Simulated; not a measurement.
# MgTl2: what a guessed cell relaxes into

Where does this trial cell of MgTl2 go when cell and atoms are let free?

Method: DFT PBE, scalar-relativistic, plane waves, PAW.

**1. The system as given**

It takes space group P6/mmm (No. 191, hexagonal). Conventional cell: a = 6.354 Å, b = 6.354 Å, c = 14.000 Å, α = 90.00°, β = 90.00°, γ = 120.00°. Mg (site symmetry 6/mmm) has 6 Tl at 3.67 Å as nearest neighbours. Tl (site symmetry -6m2) has 3 Tl at 3.67 Å and 3 Mg at 3.67 Å as nearest neighbours.

As a file:

```xyz
3
Lattice="6.3538 0.0000 0.0000 -3.1769 5.5026 0.0000 0.0000 0.0000 14.0000" Properties=species:S:1:pos:R:3 pbc="T T F"
Mg    0.0000    0.0000    7.0000
Tl    0.0000    3.6684    7.0000
Tl    3.1769    1.8342    7.0000
```

A structure generator made this guess: random sheet by layer group and Wyckoff sites. Its size is a rough estimate.

Only a and b are periodic; c spans vacuum, so the box's volume, pressure and space group aren't properties of the sheet.

**2. Probe: one point on a coarse mesh**

input.yaml

```yaml
crystal:
  lattice:
    - [6.35383, 0.0, 0.0]
    - [-3.176915, 5.502578, 0.0]
    - [0.0, 0.0, 14.0]
  atoms:
    - { symbol: Mg, position: [0.0, 0.0, 0.5] }
    - { symbol: Tl, position: [0.33333333, 0.66666667, 0.5] }
    - { symbol: Tl, position: [0.66666667, 0.33333333, 0.5] }
  periodic: [true, true, false]
basis:
  ecutwfc: 420
kpoints:
  mp_grid: { grid: [3, 3, 1] }
hamiltonian:
  xc: pbe
scf:
  occupations: { method: gaussian, width: 0.1 }
  lower_state_search: "off"
output:
  forces: true
  stress: true
  eigenvalues: true
```

Command:

```sh
> dft run input.yaml --threads 1 --pin off --max-ram 2048MiB --backend cpu --events-out ev --progress --plain --runs-dir out
```

Output (excerpt; [...] marks lines left out):

```text
Warning: crystal.periodic: the lattice vector that does not repeat stood 0.000° off the slab's normal, 14.000 Å along it as the deck builds it. The run solves the slab on a vector along the normal, 23.800 Å long, with every atom where it was (on the deck's vector they left 14.00 Å outside [...]
Warning: RAYON_NUM_THREADS=1 ignored (pool sized by the plan → 1); use --threads N
[...]
Pseudopotentials: kind: paw
Pseudopotential: Mg, paw, valence charge 10, recommended cutoff 420 eV (normal), Mg.paw
Pseudopotential: Tl, paw, valence charge 13, recommended cutoff 420 eV (normal), Tl.paw
Functional definition: PBE
[...]
Crystal: 3 atoms, lattice volume = 832.106 Å³
Basis set: ecut = 420 eV, 16327 PW (Γ), exchange–correlation on 90×90×320 points (8 copies of the dense FFT grid, shifted against one another)
Bands: 22, of which v1, the nominal top of the filled ones, is band 18 counted from 1 (17 counted from 0)
Symmetry: 24 space group operations
Space group: P6/mmm (ITA 191), of the structure as read, at distance tolerance 9.4e-5 Å
k-points: 3 of 9
[...]
SCF iter   1: F=—  HF=-24810.362685 eV  |F-HF|=—  |Δ(HF+E_count)|=         —  Δρ=9.61e-4  dr2=3.13e-2  ethr=1.77e-3  ⟨swp⟩=9.0  Hψ=358  notcnv=0
[...]
SCF iter   9: F=-24810.353444 eV  HF=-24810.353444 eV  |F-HF|=2.38e-8  |Δ(HF+E_count)|=   5.30e-8  Δρ=1.22e-6  dr2=2.62e-8  ethr=2.78e-10  ⟨swp⟩=11.0  Hψ=332  notcnv=0
[...]
SCF converged after 9 iterations
Free energy (F): -24810.353444 eV
[...]
E sigma→0 (E₀):  -24810.334325 eV
Entropy (-TS):   -0.038237 eV (-12.746 meV/atom)
Fermi energy:    -3.244858 eV
[...]
--- Forces (eV/Å), atoms counted from 1 ---
  atom   1  Mg     0.00000000     0.00000000     0.00000000
  atom   2  Tl     0.00000000     0.00000000     0.00000000
  atom   3  Tl     0.00000000    -0.00000000     0.00000000
[...]
--- 2D stress c σ (N/m, compression-positive) ---
       -1.581320       0.000000       0.000000
        0.000000      -1.581320       0.000000
        0.000000       0.000000       0.000000
  P = ½ c Tr σ = -1.5813 N/m
--- Band table (eV) ---
  k-point 0: bands = ["-79.9901", "-46.7820", "-46.7351", "-46.7351", "-15.1685", "-15.1000", "-15.1000", "-15.0448", "-15.0288", "-15.0288", "-15.0200", "-15.0200", "-14.9435", "-14.9435", "-10.4609", "-7.9594", "-3.7277", "-3.7170", "-3.2298", "-3.2298", "-2.3576", "-2.3576"]
[...]
```

Run time: 5.7 s. Hardware: 1 thread of Arm Neoverse V2, shared host; peak memory 0.69 GiB.

Read-out: largest force 0.00 eV/Å, gap on this mesh none (metal). A cheap, loose relaxation comes first.

**3. Coarse relaxation**

Edit input.yaml of step 2 so:

```diff
@@ -23 +23,6 @@
   eigenvalues: true
+relax:
+  adjacent_minimum: "off"
+  f_tol: 0.04
+  max_steps: 70
+  cell: { stress_2d_tol: 0.16 }
```

Command:

```sh
> dft run input.yaml --threads 1 --pin off --max-ram 2048MiB --backend cpu --events-out ev --progress --plain --runs-dir out
```

Output:

```text
Warning: crystal.periodic: the lattice vector that does not repeat stood 0.000° off the slab's normal, 14.000 Å along it as the deck builds it. The run solves the slab on a vector along the normal, 23.800 Å long, with every atom where it was (on the deck's vector they left 14.00 Å outside them, and the widest stretch free of ions among them is 0.00 Å). A fractional position that the run reports is one of the run's cell, which starts as this one, and not of the deck's: it goes into a deck with that cell's vectors. The slab on that cell runs as it stands in a deck that lists each atom with its symbol and moment, types crystal.periodic and leaves out crystal.checkpoint, crystal.saddle_side, crystal.structure_sha256, crystal.space_group, crystal.setting, crystal.reduce_to_primitive, crystal.supercell, crystal.defects and each atom's wyckoff. Where those keys changed the vectors of the plane, lay the indices of each lattice_plane and lattice_line anew on these rows. Along the normal they count this vector already. An outside_sphere can name other atoms there (type this run's as sites). In the order of the run's atom list the slab is: crystal.lattice: [[6.35383, 0.0, 0.0], [-3.176915, 5.502578, 0.0], [0.0, -0.0, 23.8]]; position: [0.0, 0.0, 0.2941176470588235]; position: [0.33333333000000004, 0.66666667, 0.2941176470588235]; position: [0.6666666699999999, 0.33333333, 0.2941176470588235];
Warning: RAYON_NUM_THREADS=1 ignored (pool sized by the plan → 1); use --threads N
crystal.periodic: the lattice vector that does not repeat stood 0.000° off the slab's normal, 14.000 Å along it as the deck builds it. The run solves the slab on a vector along the normal, 23.800 Å long, with every atom where it was (on the deck's vector they left 14.00 Å outside them, and the widest stretch free of ions among them is 0.00 Å). A fractional position that the run reports is one of the run's cell, which starts as this one, and not of the deck's: it goes into a deck with that cell's vectors. The slab on that cell runs as it stands in a deck that lists each atom with its symbol and moment, types crystal.periodic and leaves out crystal.checkpoint, crystal.saddle_side, crystal.structure_sha256, crystal.space_group, crystal.setting, crystal.reduce_to_primitive, crystal.supercell, crystal.defects and each atom's wyckoff. Where those keys changed the vectors of the plane, lay the indices of each lattice_plane and lattice_line anew on these rows. Along the normal they count this vector already. An outside_sphere can name other atoms there (type this run's as sites). In the order of the run's atom list the slab is: crystal.lattice: [[6.35383, 0.0, 0.0], [-3.176915, 5.502578, 0.0], [0.0, -0.0, 23.8]]; position: [0.0, 0.0, 0.2941176470588235]; position: [0.33333333000000004, 0.66666667, 0.2941176470588235]; position: [0.6666666699999999, 0.33333333, 0.2941176470588235];
Engine: dft, aarch64-unknown-linux-gnu
Pseudopotentials: kind: paw
Pseudopotential: Mg, paw, valence charge 10, recommended cutoff 420 eV (normal), Mg.paw
Pseudopotential: Tl, paw, valence charge 13, recommended cutoff 420 eV (normal), Tl.paw
Functional definition: PBE
  parameter kappa = 0.804
  parameter beta = 0.06672455060314922
  exchange = pbe_x(kappa = kappa, mu = beta*pi^2/3)
  correlation = pbe_c(beta = beta)
Crystal: 3 atoms, lattice volume = 832.106 Å³
Basis set: ecut = 420 eV, 16327 PW (Γ), exchange–correlation on 90×90×320 points (8 copies of the dense FFT grid, shifted against one another)
Bands: 22, of which v1, the nominal top of the filled ones, is band 18 counted from 1 (17 counted from 0)
Symmetry: 24 space group operations
Space group: P6/mmm (ITA 191), of the structure as read, at distance tolerance 9.4e-5 Å
k-points: 3 of 9
Non-local potential: Mg, projectors of the file, l = 0: 3, l = 1: 2, l = 2: 1
Non-local potential: Tl, projectors of the file, l = 0: 2, l = 1: 2, l = 2: 2, l = 3: 1
PAW form: soft (Blöchl's): semilocal exchange-correlation on the pseudo side does not see the compensation charge
PAW one-centre angular grid: Mg, 110 points (default); XC on 64 Gauss nodes
PAW one-centre angular grid: Tl, 590 points (default); XC on 64 Gauss nodes
Initial density: superposition of atomic densities (neutral atoms: chi_scale 0, normalization atom), corrected by the library's trained network
Initial wavefunctions: pseudopotential atomic-orbital guess
Functional: x = pbe(κ = 0.804, μ = 0.2195149727645171), c = pbe(β = 0.06672455060314922)
SCF iter   1: F=—  HF=-24810.362685 eV  |F-HF|=—  |Δ(HF+E_count)|=         —  Δρ=9.61e-4  dr2=3.13e-2  ethr=1.77e-3  ⟨swp⟩=9.0  Hψ=358  notcnv=0
preconditioner: auto → LDOS  [metal: Δε(μ)=0.085 eV  Ē_g=10.830 eV  σ=0.100 eV  W_gap=0.42  n_scr=66 (ndim 8)  ℏωp=6.8 eV  f_vac=0.776  D(μ)=6.80/eV (n_scr^D=26)  β→1.0]
SCF iter   2: F=—  HF=-24810.352418 eV  |F-HF|=—  |Δ(HF+E_count)|=   1.03e-2  Δρ=5.70e-4  dr2=3.83e-3  ethr=8.70e-5  ⟨swp⟩=2.7  Hψ=180  notcnv=0  defer=1
SCF iter   3: F=—  HF=-24810.353620 eV  |F-HF|=—  |Δ(HF+E_count)|=   1.20e-3  Δρ=3.55e-4  dr2=1.88e-3  ethr=1.06e-5  ⟨swp⟩=2.0  Hψ=118  notcnv=0  defer=1
SCF iter   4: F=—  HF=-24810.353396 eV  |F-HF|=—  |Δ(HF+E_count)|=   2.24e-4  Δρ=1.13e-4  dr2=3.07e-4  ethr=5.23e-6  ⟨swp⟩=2.0  Hψ=108  notcnv=0  defer=1
SCF iter   5: F=—  HF=-24810.353443 eV  |F-HF|=—  |Δ(HF+E_count)|=   4.63e-5  Δρ=4.63e-5  dr2=2.56e-5  ethr=8.53e-7  ⟨swp⟩=3.7  Hψ=147  notcnv=0  defer=1
SCF iter   6: F=—  HF=-24810.353438 eV  |F-HF|=—  |Δ(HF+E_count)|=   4.25e-6  Δρ=1.67e-5  dr2=7.75e-6  ethr=7.10e-8  ⟨swp⟩=2.0  Hψ=118  notcnv=0  defer=1
SCF iter   7: F=—  HF=-24810.353444 eV  |F-HF|=—  |Δ(HF+E_count)|=   5.48e-6  Δρ=9.42e-6  dr2=1.90e-6  ethr=2.15e-8  ⟨swp⟩=2.7  Hψ=93  notcnv=0  defer=1
SCF iter   8: F=—  HF=-24810.353444 eV  |F-HF|=—  |Δ(HF+E_count)|=   1.24e-7  Δρ=2.71e-6  dr2=3.14e-7  ethr=5.28e-9  ⟨swp⟩=2.7  Hψ=128  notcnv=0  defer=1
SCF iter   9: F=-24810.353444 eV  HF=-24810.353444 eV  |F-HF|=2.38e-8  |Δ(HF+E_count)|=   5.25e-8  Δρ=1.22e-6  dr2=2.61e-8  ethr=2.78e-10  ⟨swp⟩=11.0  Hψ=332  notcnv=0
SCF 1 converged in 9 iterations: F = -24810.353444 eV  dr2 = 2.61e-8
relax step   1: F+E_penalty+E_count = -24810.35344406 eV  Δ(F+E_penalty+E_count) = +0.000e0 eV  max|allowed force component| = 7.710e-17 eV/Å  Δτ_max = 0.0000 Å  P = -1.581 N/m  Ω = 832.106 Å³  fix = [c, alpha, beta]  reactions: c +0.000 N/m  (9 SCF iters, dr2 threshold 1.00e-7 eV, accepted)
Crystal: 3 atoms, lattice volume = 797.239 Å³
Basis set: ecut = 420 eV, 15607 PW (Γ), exchange–correlation on 90×90×320 points (8 copies of the dense FFT grid, shifted against one another)
Initial density: handed on by an earlier stage of this run
Initial wavefunctions: those handed on with the density
iter 1 solved again at ethr=1.54e-6 eV; its pass at ethr=3.10e-3 eV (dr2=5.56e-4 eV) is discarded
SCF iter   1: F=—  HF=-24810.493711 eV  |F-HF|=—  |Δ(HF+E_count)|=         —  Δρ=2.17e-4  dr2=6.33e-4  ethr=1.54e-6  ⟨swp⟩=3.3  Hψ=518  notcnv=0
preconditioner: auto → LDOS  [insulator: Δε(μ)=0.303 eV  Ē_g=10.920 eV  σ=0.100 eV  W_gap=0.68  n_scr=66 (ndim 8)  ℏωp=7.0 eV  f_vac=0.779  D(μ)=7.93/eV (n_scr^D=40)  ε∞_Penn≈1.4  β→1.0]
SCF iter   2: F=—  HF=-24810.493675 eV  |F-HF|=—  |Δ(HF+E_count)|=   3.67e-5  Δρ=1.81e-4  dr2=3.80e-4  ethr=1.54e-6  ⟨swp⟩=2.0  Hψ=110  notcnv=0
SCF iter   3: F=—  HF=-24810.493591 eV  |F-HF|=—  |Δ(HF+E_count)|=   8.36e-5  Δρ=5.28e-5  dr2=3.88e-5  ethr=1.05e-6  ⟨swp⟩=2.0  Hψ=109  notcnv=0
SCF iter   4: F=—  HF=-24810.493594 eV  |F-HF|=—  |Δ(HF+E_count)|=   2.73e-6  Δρ=1.08e-5  dr2=4.23e-6  ethr=1.08e-7  ⟨swp⟩=2.7  Hψ=125  notcnv=0
SCF iter   5: F=—  HF=-24810.493595 eV  |F-HF|=—  |Δ(HF+E_count)|=   7.16e-7  Δρ=3.28e-6  dr2=3.67e-7  ethr=1.18e-8  ⟨swp⟩=2.0  Hψ=98  notcnv=0
SCF iter   6: F=-24810.493595 eV  HF=-24810.493595 eV  |F-HF|=1.46e-8  |Δ(HF+E_count)|=   3.09e-7  Δρ=1.59e-6  dr2=3.59e-8  ethr=8.33e-10  ⟨swp⟩=7.7  Hψ=315  notcnv=0
SCF 2 converged in 6 iterations: F = -24810.493595 eV  dr2 = 3.59e-8
relax step   2: F+E_penalty+E_count = -24810.49359489 eV  Δ(F+E_penalty+E_count) = -1.402e-1 eV  max|allowed force component| = 6.785e-17 eV/Å  Δτ_max = 0.0000 Å  P = -1.458 N/m  Ω = 797.239 Å³  energy of the carried Pulay correction = +6.813e-4 eV  fix = [c, alpha, beta]  reactions: c +0.000 N/m  (6 SCF iters, dr2 threshold 3.00e-7 eV, accepted)
Crystal: 3 atoms, lattice volume = 719.805 Å³
Basis set: ecut = 420 eV, 14011 PW (Γ), exchange–correlation on 90×90×320 points (8 copies of the dense FFT grid, shifted against one another)
iter 1 solved again at ethr=1.16e-4 eV; its pass at ethr=3.10e-3 eV (dr2=4.18e-2 eV) is discarded
SCF iter   1: F=—  HF=-24810.798779 eV  |F-HF|=—  |Δ(HF+E_count)|=         —  Δρ=1.37e-3  dr2=4.20e-2  ethr=1.16e-4  ⟨swp⟩=2.0  Hψ=537  notcnv=0
preconditioner: auto → LDOS  [insulator: Δε(μ)=0.661 eV  Ē_g=11.096 eV  σ=0.100 eV  W_gap=0.55  n_scr=66 (ndim 8)  ℏωp=7.3 eV  f_vac=0.779  D(μ)=8.93/eV (n_scr^D=52)  ε∞_Penn≈1.4  β→1.0]
SCF iter   2: F=—  HF=-24810.783537 eV  |F-HF|=—  |Δ(HF+E_count)|=   1.52e-2  Δρ=8.75e-4  dr2=1.39e-2  ethr=1.16e-4  ⟨swp⟩=2.7  Hψ=125  notcnv=0
SCF iter   3: F=—  HF=-24810.785322 eV  |F-HF|=—  |Δ(HF+E_count)|=   1.79e-3  Δρ=7.13e-4  dr2=6.77e-3  ethr=3.87e-5  ⟨swp⟩=2.3  Hψ=115  notcnv=0
SCF iter   4: F=—  HF=-24810.785488 eV  |F-HF|=—  |Δ(HF+E_count)|=   1.66e-4  Δρ=3.18e-4  dr2=2.47e-3  ethr=1.88e-5  ⟨swp⟩=2.7  Hψ=123  notcnv=0
SCF iter   5: F=—  HF=-24810.785919 eV  |F-HF|=—  |Δ(HF+E_count)|=   4.31e-4  Δρ=1.27e-4  dr2=1.20e-4  ethr=6.86e-6  ⟨swp⟩=3.3  Hψ=128  notcnv=0
SCF iter   6: F=—  HF=-24810.785966 eV  |F-HF|=—  |Δ(HF+E_count)|=   4.67e-5  Δρ=4.24e-5  dr2=3.12e-5  ethr=3.35e-7  ⟨swp⟩=2.7  Hψ=121  notcnv=0
SCF iter   7: F=—  HF=-24810.786001 eV  |F-HF|=—  |Δ(HF+E_count)|=   3.52e-5  Δρ=1.17e-5  dr2=4.09e-6  ethr=8.66e-8  ⟨swp⟩=3.3  Hψ=145  notcnv=0
SCF iter   8: F=-24810.786003 eV  HF=-24810.786003 eV  |F-HF|=2.42e-7  |Δ(HF+E_count)|=   1.25e-6  Δρ=2.98e-6  dr2=2.70e-7  ethr=8.33e-10  ⟨swp⟩=7.0  Hψ=396  notcnv=0
SCF 3 converged in 8 iterations: F = -24810.786003 eV  dr2 = 2.70e-7
relax step   3: F+E_penalty+E_count = -24810.78600290 eV  Δ(F+E_penalty+E_count) = -2.924e-1 eV  max|allowed force component| = 3.701e-17 eV/Å  Δτ_max = 0.0000 Å  P = -1.532 N/m  Ω = 719.805 Å³  energy of the carried Pulay correction = +2.388e-3 eV  fix = [c, alpha, beta]  reactions: c +0.000 N/m  (8 SCF iters, dr2 threshold 3.00e-7 eV, accepted)
[... 16 lines left out ...]
relax step   4: F+E_penalty+E_count = -24810.98777847 eV  Δ(F+E_penalty+E_count) = -2.018e-1 eV  max|allowed force component| = 1.511e-16 eV/Å  Δτ_max = 0.0000 Å  P = -0.312 N/m  Ω = 646.325 Å³  energy of the carried Pulay correction = +4.318e-3 eV  fix = [c, alpha, beta]  reactions: c +0.000 N/m  (9 SCF iters, dr2 threshold 3.00e-7 eV, accepted)
[... 12 lines left out ...]
relax step   5: F+E_penalty+E_count = -24810.99139675 eV  Δ(F+E_penalty+E_count) = -3.618e-3 eV  max|allowed force component| = 2.899e-16 eV/Å  Δτ_max = 0.0000 Å  P = +0.188 N/m  Ω = 629.367 Å³  energy of the carried Pulay correction = +4.816e-3 eV  fix = [c, alpha, beta]  reactions: c +0.000 N/m  (7 SCF iters, dr2 threshold 2.43e-7 eV, accepted)
[... 11 lines left out ...]
relax step   6: F+E_penalty+E_count = -24810.99266478 eV  Δ(F+E_penalty+E_count) = -1.268e-3 eV  max|allowed force component| = 1.974e-16 eV/Å  Δτ_max = 0.0000 Å  P = -0.009 N/m  Ω = 635.664 Å³  energy of the carried Pulay correction = +4.628e-3 eV  fix = [c, alpha, beta]  reactions: c +0.000 N/m  (6 SCF iters, dr2 threshold 8.82e-8 eV, accepted)
Basis set: ecut = 420 eV, 12427 PW (Γ), exchange–correlation on 80×80×320 points (8 copies of the dense FFT grid, shifted against one another)
Initial wavefunctions: pseudopotential atomic-orbital guess (no wavefunctions were taken with the density)
iter 1 solved again at ethr=1.32e-7 eV; its pass at ethr=3.10e-3 eV (dr2=4.75e-5 eV) is discarded
SCF iter   1: F=—  HF=-24810.990305 eV  |F-HF|=—  |Δ(HF+E_count)|=         —  Δρ=8.66e-5  dr2=7.50e-6  ethr=1.32e-7  ⟨swp⟩=5.3  Hψ=722  notcnv=0
preconditioner: auto → LDOS  [insulator: Δε(μ)=0.781 eV  Ē_g=11.374 eV  σ=0.100 eV  W_gap=0.50  n_scr=66 (ndim 8)  ℏωp=7.8 eV  f_vac=0.779  D(μ)=7.53/eV (n_scr^D=40)  ε∞_Penn≈1.5  β→1.0]
SCF iter   2: F=—  HF=-24810.990344 eV  |F-HF|=—  |Δ(HF+E_count)|=   3.86e-5  Δρ=2.17e-5  dr2=2.40e-6  ethr=2.08e-8  ⟨swp⟩=2.3  Hψ=118  notcnv=0
SCF iter   3: F=—  HF=-24810.990349 eV  |F-HF|=—  |Δ(HF+E_count)|=   4.45e-6  Δρ=6.64e-6  dr2=3.08e-7  ethr=6.67e-9  ⟨swp⟩=2.7  Hψ=135  notcnv=0
SCF iter   4: F=—  HF=-24810.990348 eV  |F-HF|=—  |Δ(HF+E_count)|=   5.15e-8  Δρ=1.45e-6  dr2=1.79e-8  ethr=8.56e-10  ⟨swp⟩=2.3  Hψ=120  notcnv=0
SCF iter   5: F=—  HF=-24810.990348 eV  |F-HF|=—  |Δ(HF+E_count)|=   7.83e-9  Δρ=5.67e-7  dr2=5.06e-9  ethr=4.97e-11  ⟨swp⟩=2.7  Hψ=154  notcnv=0
SCF iter   6: F=—  HF=-24810.990348 eV  |F-HF|=—  |Δ(HF+E_count)|=   2.40e-9  Δρ=2.89e-7  dr2=1.70e-9  ethr=1.41e-11  ⟨swp⟩=2.0  Hψ=114  notcnv=0
SCF iter   7: F=-24810.990348 eV  HF=-24810.990348 eV  |F-HF|=8.08e-10  |Δ(HF+E_count)|=   2.30e-9  Δρ=7.71e-8  dr2=1.03e-10  ethr=1.00e-12  ⟨swp⟩=7.3  Hψ=419  notcnv=0
SCF 7 converged in 7 iterations: F = -24810.990348 eV  dr2 = 1.03e-10
relax step   7: F+E_penalty+E_count = -24810.99034847 eV  Δ(F+E_penalty+E_count) = +2.316e-3 eV  max|allowed force component| = 1.234e-16 eV/Å  Δτ_max = 0.0000 Å  P = -0.019 N/m  Ω = 635.664 Å³  fix = [c, alpha, beta]  reactions: c +0.000 N/m  stress off target by 1.92e-2 N/m on what of the cell is left free  SCF on the basis re-selected at this cell (its energy is not comparable with the rows above)  (7 SCF iters)
basis re-selected at this cell: Δ(F+E_penalty+E_count) = +2.316e-3 eV, ΔP = -0.010 N/m vs the last step (what re-selecting the basis moved, of the pressure what is left beyond the Pulay correction that the steps carried, after the strain that the cell walked since its last selection, with what the two solves' SCF thresholds leave and, on support functions, any second-order correction that the steps lacked; it is no measure of the basis error at this ecutwfc). The dense FFT grid was sized anew with the basis: this SCF ran on 40×40×160 points, the steps before it on 45×45×160, so part of this shift can come from that change (see relax.cell in the input reference). This SCF's stress stands 1.92e-2 N/m from its target on what of the cell is left free (relax.cell.stress_2d_tol is 1.60e-1 N/m) and its largest allowed force component is 1.23e-16 eV/Å (relax.f_tol is 4.00e-2 eV/Å): within both
SCF converged after 7 iterations
Free energy (F): -24810.990348 eV
Harris-Foulkes:  -24810.990348 eV  (|F-HF|=8.08e-10)
Internal energy: -24810.952673 eV  (E = F + TS)
E sigma→0 (E₀):  -24810.971511 eV
Entropy (-TS):   -0.037675 eV (-12.558 meV/atom)
Fermi energy:    -3.843031 eV
--- Per-component energies (eV) ---
  E_band       = -807.261764
  E_kinetic    = 739.845672
  E_local      = -26865.080985  (includes V_loc(G=0)·N_el)
  E_nonlocal   = 730.191130
  E_hartree    = 12740.237068
  E_xc         = -487.879382
  E_vxc        = -318.165794  (∫ρ·V_xc dr)
  E_paw        = -20621.034479  (= ΣΔE_a)
  E_vpaw       = -574.525179  (= ΣTr[D̂ρ^β])
  E_aug_tail   = 0.000066  (compensation charges beyond the density's cutoff)
  E_ewald      = 8952.768237
  E_smearing   = -0.037675  (= −TS)
  E_closure    = 0.000000  (closes the sum)
  Σ components = -24810.990348   (vs F -24810.990348, Δ=0.00e0)
--- Forces (eV/Å), atoms counted from 1 ---
  atom   1  Mg     0.00000000     0.00000000     0.00000000
  atom   2  Tl     0.00000000     0.00000000     0.00000000
  atom   3  Tl    -0.00000000    -0.00000000     0.00000000
  max |Σ_I F_I| component: 1.85e-17 eV/Å
--- 2D stress c σ (N/m, compression-positive) ---
       -0.019238       0.000000       0.000000
        0.000000      -0.019238       0.000000
        0.000000       0.000000       0.000000
  P = ½ c Tr σ = -0.0192 N/m
--- Band table (eV) ---
  k-point 0: bands = ["-80.2441", "-47.0387", "-46.9831", "-46.9831", "-15.5144", "-15.3611", "-15.3611", "-15.3475", "-15.3475", "-15.1911", "-15.1911", "-15.1275", "-15.1275", "-15.0996", "-11.7682", "-6.9656", "-4.6237", "-3.6128", "-3.6128", "-2.8713", "-2.3338", "-2.3338"]
  k-point 1: bands = ["-80.2441", "-47.0387", "-46.9831", "-46.9831", "-15.5447", "-15.5010", "-15.4462", "-15.3663", "-15.3178", "-15.1654", "-15.1410", "-15.1090", "-15.0158", "-15.0085", "-11.1188", "-8.8160", "-4.9963", "-4.8832", "-3.8430", "-1.5284", "-0.9951", "-0.0942"]
  k-point 2: bands = ["-80.2441", "-47.0387", "-46.9831", "-46.9831", "-15.6267", "-15.4643", "-15.4643", "-15.3857", "-15.2424", "-15.2424", "-15.0979", "-15.0979", "-15.0922", "-14.8751", "-10.0642", "-10.0642", "-6.9332", "-2.5567", "-2.5567", "-1.6280", "-1.5553", "-1.5553"]
--- Relaxed structure (6 steps of the walk, 6 accepted, 1 SCFs on fresh bases) ---
  F+E_penalty+E_count = -24810.99034847 eV   max|allowed force component| = 1.234e-16 eV/Å   (the final SCF, on the basis selected at the relaxed cell)
  cell:  # Å, volume = 635.6643 Å³
    - [5.553414859525173, 0.0, 0.0]
    - [-2.7767074297625864, 4.80939834610279, 0.0]
    - [0.0, 0.0, 23.8]
  atoms:
    - { symbol: Mg, position: [3.9131252548811935e-35, 3.111155713888465e-35, 0.2941176470588235] }
    - { symbol: Tl, position: [0.3333333333333333, 0.6666666666666666, 0.2941176470588235] }
    - { symbol: Tl, position: [0.6666666666666665, 0.33333333333333337, 0.2941176470588235] }
```

It took 40 s on 1 thread of Arm Neoverse V2, shared host; peak memory 0.69 GiB.

Step by step:

```tsv
step	energy from step 1 (eV/cell)	largest force component (eV/Å)	area (Å²)
1	0.0000	0.0000	34.962
2	-0.1402	0.0000	33.497
3	-0.4326	0.0000	30.244
4	-0.6343	0.0000	27.157
5	-0.6380	0.0000	26.444
6	-0.6392	0.0000	26.709
7	-0.6369	0.0000	26.709
```

Step 1 is the start. The plane-wave basis is chosen anew at step 7, where the geometry repeats and the energy can jump. The program itself set the box along c to 23.8 Å, to cut off the images.

```tsv
	before	after
a (Å)	6.354	5.553
b (Å)	6.354	5.553
γ (°)	120.0	120.0
area (Å²/atom)	11.65	8.90
thickness between outermost nuclei (Å)	0.00	0.00
shortest distance (Å)	3.668	3.206
layer group	p6/mmm (No. 80)	p6/mmm (No. 80)
```

[end of part 1 of 2]
